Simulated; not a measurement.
# ScSiTe3: a trial structure relaxed, part 2 of 2

The task: take a trial cell of ScSiTe3 to zero force and stress.

DFT PBE, scalar-relativistic, plane waves, PAW. The steps go on from the part before.

### Step 5. Relaxation on the finer mesh

The end of the coarse run is made exact in the group found at a tolerance of 0.06 Å and reduced to its primitive cell.

File input.yaml:

```yaml
crystal:
  lattice:
    - [2.9053962444, -5.0825392013, 0.0]
    - [2.9053962444, 5.0825392013, 0.0]
    - [0.0, 0.0, 5.3753683808]
  atoms:
    - { symbol: Sc, position: [0.0, 0.0, 0.0] }
    - { symbol: Si, position: [0.5, 0.5, 0.0] }
    - { symbol: Te, position: [0.0, 0.0, 0.5] }
    - { symbol: Te, position: [0.2973505107, 0.7026494893, 0.5] }
    - { symbol: Te, position: [0.7026494893, 0.2973505107, 0.5] }
basis:
  ecutwfc: 420
kpoints:
  mp_grid: { grid: [8, 8, 8] }
hamiltonian:
  xc: pbe
scf:
  occupations: { method: gaussian, width: 0.1 }
output:
  forces: true
  stress: true
  eigenvalues: true
  write_density: true
  write_potential: true
  elf: true
  volumetric_format: npy
relax:
  adjacent_minimum: "off"
  f_tol: 0.01
  max_steps: 80
  cell: { stress_tol: 0.05 }
```

Command:

```sh
> dft run input.yaml --threads 1 --pin off --max-ram 2560MiB --backend cpu --events-out ev --progress --plain --runs-dir out
```

The program printed:

```text
Warning: RAYON_NUM_THREADS=1 ignored (pool sized by the plan → 1); use --threads N
[... 10 set-up lines as earlier in the session ...]
Crystal: 5 atoms, lattice volume = 158.754 Å³
Basis set: ecut = 420 eV, 3133 PW (Γ), exchange–correlation on 80×80×72 points (8 copies of the dense FFT grid, shifted against one another)
Bands: 38, of which v1, the nominal top of the filled ones, is band 32 counted from 1 (31 counted from 0)
[... 1 set-up line as earlier in the session ...]
Space group: Cmmm (ITA 65), of the structure as read, at distance tolerance 5.4e-5 Å
k-points: 105 of 512
[... 10 set-up lines as earlier in the session ...]
SCF iter   1: F=—  HF=-23710.182890 eV  |F-HF|=—  |Δ(HF+E_count)|=         —  Δρ=2.54e-3  dr2=1.56e-2  ethr=1.77e-3  ⟨swp⟩=6.4  Hψ=16445  notcnv=0
preconditioner: auto → LDOS  [metal: Δε(μ)=0.004 eV  Ē_g=6.285 eV  σ=0.100 eV  W_gap=0.02  n_scr=28 (ndim 8)  ℏωp=14.7 eV  f_vac=0.052  D(μ)=3.75/eV (n_scr^D=20)  β→1.0]
SCF iter   2: F=—  HF=-23710.181737 eV  |F-HF|=—  |Δ(HF+E_count)|=   1.15e-3  Δρ=8.67e-4  dr2=1.02e-3  ethr=2.48e-5  ⟨swp⟩=2.1  Hψ=6656  notcnv=0  defer=5
SCF iter   3: F=—  HF=-23710.181747 eV  |F-HF|=—  |Δ(HF+E_count)|=   9.49e-6  Δρ=4.92e-4  dr2=5.10e-4  ethr=1.61e-6  ⟨swp⟩=2.0  Hψ=7231  notcnv=0  defer=5
SCF iter   4: F=—  HF=-23710.181633 eV  |F-HF|=—  |Δ(HF+E_count)|=   1.14e-4  Δρ=1.62e-4  dr2=5.95e-5  ethr=8.09e-7  ⟨swp⟩=2.0  Hψ=7058  notcnv=0  defer=5
SCF iter   5: F=—  HF=-23710.181649 eV  |F-HF|=—  |Δ(HF+E_count)|=   1.61e-5  Δρ=5.03e-5  dr2=6.63e-6  ethr=9.45e-8  ⟨swp⟩=2.0  Hψ=5514  notcnv=0  defer=5
SCF iter   6: F=—  HF=-23710.181648 eV  |F-HF|=—  |Δ(HF+E_count)|=   8.06e-7  Δρ=1.13e-5  dr2=3.41e-7  ethr=1.05e-8  ⟨swp⟩=2.0  Hψ=7112  notcnv=0  defer=5
SCF iter   7: F=-23710.181648 eV  HF=-23710.181648 eV  |F-HF|=3.16e-9  |Δ(HF+E_count)|=   5.92e-8  Δρ=2.08e-6  dr2=9.00e-9  ethr=1.59e-10  ⟨swp⟩=14.2  Hψ=29351  notcnv=0
SCF 1 converged in 7 iterations: F = -23710.181648 eV  dr2 = 9.00e-9
relax step   1: F+E_penalty+E_count = -23710.18164808 eV  Δ(F+E_penalty+E_count) = +0.000e0 eV  max|allowed force component| = 2.369e-1 eV/Å  Δτ_max = 0.0000 Å  P = +0.333 GPa  Ω = 158.754 Å³  (7 SCF iters, dr2 threshold 1.00e-7 eV, accepted)
Crystal: 5 atoms, lattice volume = 160.464 Å³
Basis set: ecut = 420 eV, 3123 PW (Γ), exchange–correlation on 80×80×72 points (8 copies of the dense FFT grid, shifted against one another)
[... 2 set-up lines as earlier in the session ...]
iter 1 solved again at ethr=4.30e-5 eV; its pass at ethr=3.10e-3 eV (dr2=2.71e-2 eV) is discarded
SCF iter   1: F=—  HF=-23710.222112 eV  |F-HF|=—  |Δ(HF+E_count)|=         —  Δρ=2.61e-3  dr2=2.74e-2  ethr=4.30e-5  ⟨swp⟩=1.7  Hψ=20127  notcnv=0
preconditioner: auto → LDOS  [metal: Δε(μ)=0.022 eV  Ē_g=6.236 eV  σ=0.100 eV  W_gap=0.12  n_scr=28 (ndim 8)  ℏωp=14.7 eV  f_vac=0.057  D(μ)=3.07/eV (n_scr^D=20)  β→1.0]
SCF iter   2: F=—  HF=-23710.218788 eV  |F-HF|=—  |Δ(HF+E_count)|=   3.32e-3  Δρ=9.05e-4  dr2=1.96e-3  ethr=4.30e-5  ⟨swp⟩=2.0  Hψ=5128  notcnv=0
SCF iter   3: F=—  HF=-23710.218408 eV  |F-HF|=—  |Δ(HF+E_count)|=   3.80e-4  Δρ=4.90e-4  dr2=4.76e-4  ethr=3.10e-6  ⟨swp⟩=2.0  Hψ=7213  notcnv=0
SCF iter   4: F=—  HF=-23710.218283 eV  |F-HF|=—  |Δ(HF+E_count)|=   1.25e-4  Δρ=9.69e-5  dr2=2.74e-5  ethr=7.56e-7  ⟨swp⟩=2.0  Hψ=7136  notcnv=0
SCF iter   5: F=—  HF=-23710.218281 eV  |F-HF|=—  |Δ(HF+E_count)|=   1.62e-6  Δρ=2.01e-5  dr2=9.33e-7  ethr=4.35e-8  ⟨swp⟩=2.0  Hψ=4647  notcnv=0
SCF iter   6: F=-23710.218281 eV  HF=-23710.218281 eV  |F-HF|=1.17e-8  |Δ(HF+E_count)|=   1.06e-7  Δρ=4.51e-6  dr2=4.32e-8  ethr=7.94e-10  ⟨swp⟩=12.5  Hψ=31177  notcnv=0
SCF 2 converged in 6 iterations: F = -23710.218281 eV  dr2 = 4.32e-8
relax step   2: F+E_penalty+E_count = -23710.21828135 eV  Δ(F+E_penalty+E_count) = -3.663e-2 eV  max|allowed force component| = 9.450e-2 eV/Å  Δτ_max = 0.0498 Å  P = -0.201 GPa  Ω = 160.464 Å³  energy of the carried Pulay correction = -2.387e-4 eV  (6 SCF iters, dr2 threshold 5.00e-7 eV, accepted)
Crystal: 5 atoms, lattice volume = 159.394 Å³
Basis set: ecut = 420 eV, 3109 PW (Γ), exchange–correlation on 80×80×72 points (8 copies of the dense FFT grid, shifted against one another)
iter 1 solved again at ethr=2.66e-5 eV; its pass at ethr=3.10e-3 eV (dr2=1.68e-2 eV) is discarded
SCF iter   1: F=—  HF=-23710.253314 eV  |F-HF|=—  |Δ(HF+E_count)|=         —  Δρ=2.99e-3  dr2=1.67e-2  ethr=2.66e-5  ⟨swp⟩=1.8  Hψ=21831  notcnv=0
preconditioner: auto → LDOS  [metal: Δε(μ)=0.002 eV  Ē_g=6.195 eV  σ=0.100 eV  W_gap=0.01  n_scr=26 (ndim 8)  ℏωp=14.7 eV  f_vac=0.068  D(μ)=3.53/eV (n_scr^D=20)  β→1.0]
SCF iter   2: F=—  HF=-23710.250142 eV  |F-HF|=—  |Δ(HF+E_count)|=   3.17e-3  Δρ=1.04e-3  dr2=1.83e-3  ethr=2.66e-5  ⟨swp⟩=2.8  Hψ=7596  notcnv=0
SCF iter   3: F=—  HF=-23710.249853 eV  |F-HF|=—  |Δ(HF+E_count)|=   2.89e-4  Δρ=4.40e-4  dr2=3.25e-4  ethr=2.91e-6  ⟨swp⟩=2.1  Hψ=7252  notcnv=0
SCF iter   4: F=—  HF=-23710.249782 eV  |F-HF|=—  |Δ(HF+E_count)|=   7.06e-5  Δρ=7.85e-5  dr2=1.46e-5  ethr=5.15e-7  ⟨swp⟩=2.0  Hψ=7160  notcnv=0
SCF iter   5: F=—  HF=-23710.249786 eV  |F-HF|=—  |Δ(HF+E_count)|=   3.07e-6  Δρ=2.11e-5  dr2=1.24e-6  ethr=2.32e-8  ⟨swp⟩=2.0  Hψ=5028  notcnv=0
SCF iter   6: F=-23710.249786 eV  HF=-23710.249786 eV  |F-HF|=1.77e-8  |Δ(HF+E_count)|=   5.13e-7  Δρ=5.40e-6  dr2=7.85e-8  ethr=7.94e-10  ⟨swp⟩=12.1  Hψ=29094  notcnv=0
SCF 3 converged in 6 iterations: F = -23710.249786 eV  dr2 = 7.85e-8
relax step   3: F+E_penalty+E_count = -23710.24978606 eV  Δ(F+E_penalty+E_count) = -3.150e-2 eV  max|allowed force component| = 1.617e-1 eV/Å  Δτ_max = 0.0622 Å  P = +0.583 GPa  Ω = 159.394 Å³  energy of the carried Pulay correction = -8.962e-5 eV  (6 SCF iters, dr2 threshold 5.00e-7 eV, accepted)
[... 11 lines left out ...]
relax step   4: F+E_penalty+E_count = -23710.30368792 eV  Δ(F+E_penalty+E_count) = -5.390e-2 eV  max|allowed force component| = 2.621e-1 eV/Å  Δτ_max = 0.0886 Å  P = +0.498 GPa  Ω = 161.345 Å³  energy of the carried Pulay correction = -3.607e-4 eV  (6 SCF iters, dr2 threshold 5.00e-7 eV, accepted)
[... 11 lines left out ...]
relax step   5: F+E_penalty+E_count = -23710.35066271 eV  Δ(F+E_penalty+E_count) = -4.697e-2 eV  max|allowed force component| = 4.906e-2 eV/Å  Δτ_max = 0.1854 Å  P = +0.675 GPa  Ω = 164.731 Å³  energy of the carried Pulay correction = -8.234e-4 eV  (6 SCF iters, dr2 threshold 5.00e-7 eV, accepted)
[... 11 lines left out ...]
relax step   6: F+E_penalty+E_count = -23710.36745355 eV  Δ(F+E_penalty+E_count) = -1.679e-2 eV  max|allowed force component| = 4.375e-2 eV/Å  Δτ_max = 0.0326 Å  P = -0.221 GPa  Ω = 165.747 Å³  energy of the carried Pulay correction = -9.603e-4 eV  (5 SCF iters, dr2 threshold 5.00e-7 eV, accepted)
[... 10 lines left out ...]
relax step   7: F+E_penalty+E_count = -23710.37014102 eV  Δ(F+E_penalty+E_count) = -2.687e-3 eV  max|allowed force component| = 2.096e-2 eV/Å  Δτ_max = 0.0165 Å  P = -0.037 GPa  Ω = 165.078 Å³  energy of the carried Pulay correction = -8.703e-4 eV  (5 SCF iters, dr2 threshold 5.00e-7 eV, accepted)
[... 11 lines left out ...]
relax step   8: F+E_penalty+E_count = -23710.37071274 eV  Δ(F+E_penalty+E_count) = -5.717e-4 eV  max|allowed force component| = 3.405e-3 eV/Å  Δτ_max = 0.0126 Å  P = +0.040 GPa  Ω = 164.560 Å³  energy of the carried Pulay correction = -8.002e-4 eV  (6 SCF iters, dr2 threshold 2.75e-8 eV, accepted)
[... 9 lines left out ...]
relax step   9: F+E_penalty+E_count = -23710.37071865 eV  Δ(F+E_penalty+E_count) = -5.910e-6 eV  max|allowed force component| = 3.227e-4 eV/Å  Δτ_max = 0.0025 Å  P = -0.006 GPa  Ω = 164.779 Å³  energy of the carried Pulay correction = -8.299e-4 eV  (5 SCF iters, dr2 threshold 9.81e-9 eV, accepted)
Basis set: ecut = 420 eV, 3227 PW (Γ), exchange–correlation on 90×90×72 points (8 copies of the dense FFT grid, shifted against one another)
[... 1 set-up line as earlier in the session ...]
iter 1 solved again at ethr=1.17e-7 eV; its pass at ethr=3.10e-3 eV (dr2=7.36e-5 eV) is discarded
SCF iter   1: F=—  HF=-23710.369663 eV  |F-HF|=—  |Δ(HF+E_count)|=         —  Δρ=2.52e-4  dr2=3.90e-6  ethr=1.17e-7  ⟨swp⟩=4.0  Hψ=27070  notcnv=0
preconditioner: auto → LDOS  [metal: Δε(μ)=0.006 eV  Ē_g=6.061 eV  σ=0.100 eV  W_gap=0.04  n_scr=28 (ndim 8)  ℏωp=14.5 eV  f_vac=0.101  D(μ)=2.88/eV (n_scr^D=20)  β→1.0]
SCF iter   2: F=—  HF=-23710.371995 eV  |F-HF|=—  |Δ(HF+E_count)|=   2.33e-3  Δρ=1.21e-5  dr2=6.22e-7  ethr=6.18e-9  ⟨swp⟩=2.6  Hψ=6075  notcnv=0
SCF iter   3: F=—  HF=-23710.371995 eV  |F-HF|=—  |Δ(HF+E_count)|=   7.84e-8  Δρ=4.28e-6  dr2=6.88e-8  ethr=9.87e-10  ⟨swp⟩=2.0  Hψ=4999  notcnv=0
SCF iter   4: F=—  HF=-23710.371995 eV  |F-HF|=—  |Δ(HF+E_count)|=   1.59e-7  Δρ=2.54e-6  dr2=1.75e-8  ethr=1.09e-10  ⟨swp⟩=2.0  Hψ=6522  notcnv=0
SCF iter   5: F=—  HF=-23710.371995 eV  |F-HF|=—  |Δ(HF+E_count)|=  7.20e-10  Δρ=7.92e-7  dr2=1.44e-9  ethr=2.78e-11  ⟨swp⟩=2.0  Hψ=6999  notcnv=0
SCF iter   6: F=—  HF=-23710.371995 eV  |F-HF|=—  |Δ(HF+E_count)|=  2.91e-11  Δρ=2.83e-7  dr2=1.82e-10  ethr=2.28e-12  ⟨swp⟩=2.0  Hψ=7103  notcnv=0
SCF iter   7: F=-23710.371995 eV  HF=-23710.371995 eV  |F-HF|=1.82e-11  |Δ(HF+E_count)|=  1.82e-11  Δρ=4.20e-8  dr2=4.05e-12  ethr=1.00e-12  ⟨swp⟩=7.6  Hψ=18981  notcnv=0
SCF 10 converged in 7 iterations: F = -23710.371995 eV  dr2 = 4.05e-12
relax step  10: F+E_penalty+E_count = -23710.37199542 eV  Δ(F+E_penalty+E_count) = -1.277e-3 eV  max|allowed force component| = 2.737e-4 eV/Å  Δτ_max = 0.0000 Å  P = -0.000 GPa  Ω = 164.779 Å³  stress off target by 2.28e-2 GPa  SCF on the basis re-selected at this cell (its energy is not comparable with the rows above)  (7 SCF iters)
basis re-selected at this cell: Δ(F+E_penalty+E_count) = -1.277e-3 eV, ΔP = +0.006 GPa vs the last step (what re-selecting the basis moved, of the pressure what is left beyond the Pulay correction that the steps carried, after the strain that the cell walked since its last selection, with what the two solves' SCF thresholds leave and, on support functions, any second-order correction that the steps lacked; it is no measure of the basis error at this ecutwfc). The dense FFT grid was sized anew with the basis: this SCF ran on 45×45×36 points, the steps before it on 40×40×36, so part of this shift can come from that change (see relax.cell in the input reference). This SCF's stress stands 2.28e-2 GPa from its target on what of the cell is left free (relax.cell.stress_tol is 5.00e-2 GPa) and its largest allowed force component is 2.74e-4 eV/Å (relax.f_tol is 1.00e-2 eV/Å): within both
SCF converged after 7 iterations
Free energy (F): -23710.371995 eV
Harris-Foulkes:  -23710.371995 eV  (|F-HF|=1.82e-11)
Internal energy: -23710.357588 eV  (E = F + TS)
E sigma→0 (E₀):  -23710.364792 eV
Entropy (-TS):   -0.014407 eV (-2.881 meV/atom)
Fermi energy:    7.326444 eV
--- Per-component energies (eV) ---
  E_band       = -1049.635578
  E_kinetic    = 837.294329
  E_local      = -5812.999123  (includes V_loc(G=0)·N_el)
  E_nonlocal   = -822.008692
  E_hartree    = 3244.811443
  E_xc         = -530.020740
  E_vxc        = -484.896194  (∫ρ·V_xc dr)
  E_paw        = -15453.781941  (= ΣΔE_a)
  E_vpaw       = -1256.648246  (= ΣTr[D̂ρ^β])
  E_aug_tail   = -0.000566  (compensation charges beyond the density's cutoff)
  E_ewald      = -5173.652299
  E_smearing   = -0.014407  (= −TS)
  E_closure    = -0.000000  (closes the sum)
  Σ components = -23710.371995   (vs F -23710.371995, Δ=0.00e0)
--- Forces (eV/Å), atoms counted from 1 ---
  atom   1  Sc     0.00000000     0.00000000     0.00000000
  atom   2  Si    -0.00000000     0.00000000     0.00000000
  atom   3  Te     0.00000000     0.00000000     0.00000000
  atom   4  Te     0.00000000    -0.00027371     0.00000000
  atom   5  Te     0.00000000     0.00027371     0.00000000
  max |Σ_I F_I| component: 5.42e-20 eV/Å
--- Stress (GPa, compression-positive) ---
       -0.010924       0.000000       0.000000
        0.000000       0.022773       0.000000
        0.000000       0.000000      -0.013221
  P = ⅓ Tr σ = -0.0005 GPa (-0.005 kbar)
--- Band table (eV; the first three rows and the last of 105) ---
  k-point 0: bands = ["-43.1135", "-29.8438", "-29.8411", "-29.8201", "-29.8179", "-29.8069", "-29.7970", "-29.7711", "-29.7703", "-29.7606", "-29.7424", "-29.7279", "-29.7173", "-29.7129", "-29.7116", "-29.7043", "-21.9878", "-21.7231", "-21.5532", "-5.4829", "-3.0396", "-2.6914", "0.4964", "3.1434", "3.1896", "3.8351", "3.8435", "4.3027", "5.8706", "6.2522", "7.5900", "7.7026", "7.7048", "7.9656", "8.1000", "8.2567", "8.9900", "9.0926"]
  k-point 1: bands = ["-43.1134", "-29.8438", "-29.8412", "-29.8201", "-29.8179", "-29.8069", "-29.7970", "-29.7712", "-29.7703", "-29.7606", "-29.7435", "-29.7279", "-29.7173", "-29.7129", "-29.7116", "-29.7043", "-21.9876", "-21.7213", "-21.5531", "-5.4558", "-3.0105", "-2.6841", "0.3758", "3.0937", "3.1950", "3.8182", "3.8575", "4.4225", "5.6597", "5.9022", "7.2492", "7.9368", "7.9775", "8.0744", "8.1497", "8.2151", "8.9781", "9.2437"]
  k-point 2: bands = ["-43.1132", "-29.8438", "-29.8414", "-29.8201", "-29.8179", "-29.8069", "-29.7970", "-29.7712", "-29.7703", "-29.7606", "-29.7462", "-29.7280", "-29.7173", "-29.7129", "-29.7118", "-29.7043", "-21.9873", "-21.7169", "-21.5527", "-5.3884", "-2.9370", "-2.6663", "0.1000", "3.0830", "3.2082", "3.7787", "3.8921", "4.2702", "5.3926", "5.5474", "6.8758", "7.8397", "8.0983", "8.1138", "8.4691", "8.8440", "9.1500", "9.3804"]
  k-point 104: bands = ["-43.1129", "-29.8421", "-29.8402", "-29.8216", "-29.8197", "-29.8173", "-29.7877", "-29.7744", "-29.7643", "-29.7635", "-29.7488", "-29.7277", "-29.7158", "-29.7148", "-29.7098", "-29.7063", "-21.9869", "-21.7106", "-21.5522", "-4.5823", "-4.1722", "-2.4838", "-0.1348", "2.3738", "3.3528", "3.7051", "5.1017", "5.1607", "6.0934", "6.4362", "6.5613", "6.9028", "7.0048", "8.1418", "8.3308", "9.1301", "9.2186", "9.4051"]
--- Relaxed structure (9 steps of the walk, 9 accepted, 1 SCFs on fresh bases) ---
  F+E_penalty+E_count = -23710.37199542 eV   max|allowed force component| = 2.737e-4 eV/Å   (the final SCF, on the basis selected at the relaxed cell)
  cell:  # Å, volume = 164.7790 Å³
    - [2.7433190962669163, -5.586415417555051, 0.0]
    - [2.7433190962669163, 5.586415417555051, 0.0]
    - [0.0, 0.0, 5.376038861314094]
  atoms:
    - { symbol: Sc, position: [-1.3652415906860917e-19, 1.3652415906860908e-19, 0.0] }
    - { symbol: Si, position: [0.5, 0.5, 0.0] }
    - { symbol: Te, position: [-1.3652415906860903e-19, 1.3652415906860922e-19, 0.49999999999999994] }
    - { symbol: Te, position: [0.33523347254989944, 0.6647665274501008, 0.49999999999999994] }
    - { symbol: Te, position: [0.6647665274501008, 0.33523347254989944, 0.49999999999999994] }
```

Run time: 5.3 min. Hardware: 1 thread of Arm Neoverse V2, shared host; peak memory 0.76 GiB.

Step by step:

```
step  energy from step 1 (eV/cell)  largest force component (eV/Å)  pressure (GPa)  volume (Å³)
   1                        0.0000                          0.2369            0.33       158.75
   2                       -0.0366                          0.0945           -0.20       160.46
   3                       -0.0681                          0.1617            0.58       159.39
   4                       -0.1220                          0.2621            0.50       161.34
   5                       -0.1690                          0.0491            0.67       164.73
   6                       -0.1858                          0.0437           -0.22       165.75
   7                       -0.1885                          0.0210           -0.04       165.08
   8                       -0.1891                          0.0034            0.04       164.56
   9                       -0.1891                          0.0003           -0.01       164.78
  10                       -0.1903                          0.0003            0.00       164.78
```

Step 1 is the start. Step 10 repeats the geometry before it on a plane-wave basis chosen anew for that cell, so its energy need not be comparable with the rows above.

Lengths and angles in the start's conventional setting:

|  | before | after | change |
| --- | --- | --- | --- |
| a (Å) | 5.811 | 5.487 | -5.6 % |
| b (Å) | 10.165 | 11.173 | +9.9 % |
| c (Å) | 5.375 | 5.376 | 0.0 % |
| volume (Å³/atom) | 31.75 | 32.96 | +3.8 % |
| shortest distance (Å) | 2.688 | 2.688 | 0.0 % |
| space group (0.01 Å) | Cmmm | Cmmm | same |

Forces and stress were held to the start's 8 operations: a distortion of lower symmetry was not tested.

Axes a, b and c in the maps are those of this run's conventional cell (a, b, c = 5.487, 11.173, 5.376 Å).

Density in a lattice plane of the grid's cell (edges 11.17 and 5.38 Å, at 0.000 of the third edge), which holds Sc and Si and Te.

Values in e/Å³, 6 rows by 12 columns:
```
 0.86  0.11  0.02  0.03  0.08  0.17  0.26  0.17  0.08  0.03  0.02  0.11
 1.02  0.30  0.05  0.24  0.89  0.31  0.09  0.31  0.89  0.24  0.05  0.30
16.91  0.76  0.09  0.64 16.60  0.79  0.10  0.79 16.60  0.64  0.09  0.76
 1.02  0.30  0.05  0.24  0.89  0.31  0.09  0.31  0.89  0.24  0.05  0.30
 0.86  0.11  0.02  0.03  0.08  0.17  0.26  0.17  0.08  0.03  0.02  0.11
 7.41  0.53  0.01  0.01  0.03  0.26  0.03  0.26  0.03  0.01  0.01  0.53
```
Columns run along the first of these edges and rows up along the second, over one cell in 12 and 6 even steps from the bottom left corner. Atoms in the plane (fractional): Sc at (0.00, 0.00), Si at (0.50, 0.00), Te at (0.00, 0.50), Te at (0.66, 0.50), Te at (0.34, 0.50).

ELF in the same plane.

Ten even steps from ' ' (0.00) to '@' (0.77):
```
@@@@::        ....==%%##++##%%==....        ::@@
--::::..  ..++####++++**++**++++####++..  ..::::
%%@@@@==..--%%%%%%%%##--..--##%%%%%%%%--..==@@@@
::==##**..++##++::==##++..++##==::++##++..**##==
--..****..****..::..****::****..::..****..****..
::==##**..++##++::==##++..++##==::++##++..**##==
%%@@@@==..--%%%%%%%%##--..--##%%%%%%%%--..==@@@@
--::::..  ..++####++++**++**++++####++..  ..::::
@@@@::        ....==%%##++##%%==....        ::@@
  %%++          ..++%%**@@**%%++..          ++%%
```
Columns run along the first of these edges and rows up along the second, over one cell in 24 and 10 even steps from the bottom left corner. Atoms in the plane (fractional): Sc at (0.00, 0.00), Si at (0.50, 0.00), Te at (0.00, 0.50), Te at (0.66, 0.50), Te at (0.34, 0.50).

Both are smooth fields of the valence electrons: close to the nuclei they are not physical.

Maxima of ELF outside the ion cores: 0.96 on the Si–Sc line, 1.0 Å from Si; 0.75 beside Te, off the lines to its neighbours, 1.4 Å from Te.

### Step 6. Changed: ecutwfc 22.0 Ry

File input.yaml:

```yaml
crystal:
  lattice:
    - [2.7433190963, -5.5864154176, 0.0]
    - [2.7433190963, 5.5864154176, 0.0]
    - [0.0, 0.0, 5.3760388613]
  atoms:
    - { symbol: Sc, position: [0.0, 0.0, 0.0] }
    - { symbol: Si, position: [0.5, 0.5, 0.0] }
    - { symbol: Te, position: [0.0, 0.0, 0.5] }
    - { symbol: Te, position: [0.3352334725, 0.6647665275, 0.5] }
    - { symbol: Te, position: [0.6647665275, 0.3352334725, 0.5] }
basis:
  ecutwfc: "22.0 Ry"
kpoints:
  mp_grid: { grid: [8, 8, 8] }
hamiltonian:
  xc: pbe
scf:
  occupations: { method: gaussian, width: 0.1 }
output:
  forces: true
  eigenvalues: true
  stress: true
```

Command:

```sh
> dft run input.yaml --threads 1 --pin off --max-ram 2560MiB --backend cpu --events-out ev --progress --plain --runs-dir out
```

The program printed (excerpt; [...] marks lines left out):

```text
Warning: basis.ecutwfc = 299.325248705868 eV is below the records' recommended 420 eV, and the density's cutoff is lower with it unless basis.ecutrho_ratio is high enough to keep the records' density cutoff: compare with a run at a higher cutoff
Warning: RAYON_NUM_THREADS=1 ignored (pool sized by the plan → 1); use --threads N
[...]
[... 3 set-up lines as earlier in the session ...]
[...]
Fermi energy:    7.326690 eV
[...]
--- Forces (eV/Å), atoms counted from 1 ---
  atom   1  Sc     0.00000000     0.00000000     0.00000000
  atom   2  Si     0.00000000    -0.00000000     0.00000000
  atom   3  Te     0.00000000     0.00000000     0.00000000
  atom   4  Te    -0.00000000     0.00056994     0.00000000
  atom   5  Te     0.00000000    -0.00056994     0.00000000
[...]
--- Stress (GPa, compression-positive) ---
       -0.017049      -0.000000      -0.000000
       -0.000000       0.013715       0.000000
       -0.000000       0.000000      -0.002567
  P = ⅓ Tr σ = -0.0020 GPa (-0.020 kbar)
--- Band table (eV; the first three rows and the last of 105) ---
[...]
```

It took 16 s on 1 thread of Arm Neoverse V2, shared host; peak memory 0.55 GiB.

```
    run     ending   energy change  pressure (GPa)  gap (eV)  force (eV/Å)  cycles     time
 step 5  converged               0             0.0      0.00          0.00       -  5.3 min
variant  converged  +46.2 meV/atom             0.0      0.00          0.00       7     16 s
```

Changing the cutoff moves the energy by +46.2 meV/atom. The lower cutoff gives the higher energy: the smaller basis describes the state less well. The log warns that the cutoff is under what these potentials recommend, so the shift is basis error. These settings are too coarse to quote as the system's properties.

### Step 7. Outcome

What follows sums up all 2 parts. Changes of volume or cell count from the first structure of part 1.

| quantity | value |
| --- | --- |
| symmetry at the end (tolerance 0.05 Å) | space group Cmmm (No. 65) |
| conventional cell | a = 5.487 Å, b = 11.173 Å, c = 5.376 Å, α = 90.00°, β = 90.00°, γ = 90.00° |
| volume | 32.96 Å³/atom |
| energy over the elements | +0.23 eV/atom |
| gap on the mesh | none (metal) |

In words: The space group Cmmm (No. 65) is kept, and the volume per atom grows by 16.0 % from the first guess. With a positive formation energy it can't be a ground state. No finished test with a distortion of lower symmetry is shown, so the end may be a saddle point. Spin-orbit coupling is left out for Te. Other magnetic orders were not searched.
